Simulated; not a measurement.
Write a Python script for the DFT code, driven from Python that makes energies of removing a hydrogen of C4H7N, SMILES N=C1CCC1. Use (for the species named): r2scan0, 6-31G* basis, multiplicity 1.

```xyz
12

N     2.1272   -0.6441   -0.1634
C     0.8934   -0.3135   -0.0638
C     0.0717    0.9611   -0.1158
C    -1.2256    0.2505    0.1076
C    -0.4316   -1.0162    0.1619
H     2.8450    0.0766   -0.3237
H     0.3338    1.6497    0.7171
H     0.1307    1.4440   -1.1157
H    -1.9038    0.2997   -0.7723
H    -1.6985    0.5076    1.0808
H    -0.4696   -1.5048    1.1600
H    -0.6726   -1.7105   -0.6727
```

The script, `bde_c4h7n.py`:
```python
import dft


def single_point(molecule, charge=0, unpaired=0):
    calc = molecule.calculation().basis(gaussian="6-31G*").functional("r2scan0")
    if charge:
        calc = calc.charge(charge)
    if unpaired:
        calc = calc.spin("collinear", total=unpaired)
    return calc.run(threads=1, backend="cpu").report["free_energy_ev"]

GEOMETRY = """
N     2.12720   -0.64410   -0.16340
C     0.89340   -0.31350   -0.06380
C     0.07170    0.96110   -0.11580
C    -1.22560    0.25050    0.10760
C    -0.43160   -1.01620    0.16190
H     2.84500    0.07660   -0.32370
H     0.33380    1.64970    0.71710
H     0.13070    1.44400   -1.11570
H    -1.90380    0.29970   -0.77230
H    -1.69850    0.50760    1.08080
H    -0.46960   -1.50480    1.16000
H    -0.67260   -1.71050   -0.67270
"""

def without(molecule, index):
    rest = dft.Crystal.molecule()
    for i, site in enumerate(molecule.cartesian_sites):
        if i != index:
            rest = rest.atom(site.symbol, site.position_ang)
    return rest


def main() -> None:
    c4h7n = dft.Crystal.molecule()
    for line in GEOMETRY.strip().splitlines():
        symbol, *xyz = line.split()
        c4h7n = c4h7n.atom(symbol, [float(v) for v in xyz])

    whole = single_point(c4h7n, 0)
    hydrogen = single_point(dft.Crystal.molecule().atom("H", (0, 0, 0)), 0, 1)
    print(f"E(molecule) = {whole:.5f} eV, E(H) = {hydrogen:.5f} eV")
    for index in [5, 11]:
        radical = single_point(without(c4h7n, index), 0, 1)
        print(f"H{index}: homolysis {96.485332 * (radical + hydrogen - whole):.1f} kJ/mol")


if __name__ == "__main__":
    main()
```

```console
$ python bde_c4h7n.py
E(molecule) = -5746.20855 eV, E(H) = -13.55743 eV
H5: homolysis 364.7 kJ/mol
H11: homolysis 428.7 kJ/mol
```

Reading the output:
- Total energies depend on the basis set; only differences at equal settings carry meaning.
- The geometry is a force-field or estimated start, not a minimum of this method, and the basis set is short of its limit. All parts are taken at fixed geometry, without zero-point energy.
- Wall time of the script: 22 s on 1 thread of Arm Neoverse V2, with other jobs on the host, peak memory 0.32 GiB.

(Lines on the test bed's own set-up are left out of the output.)
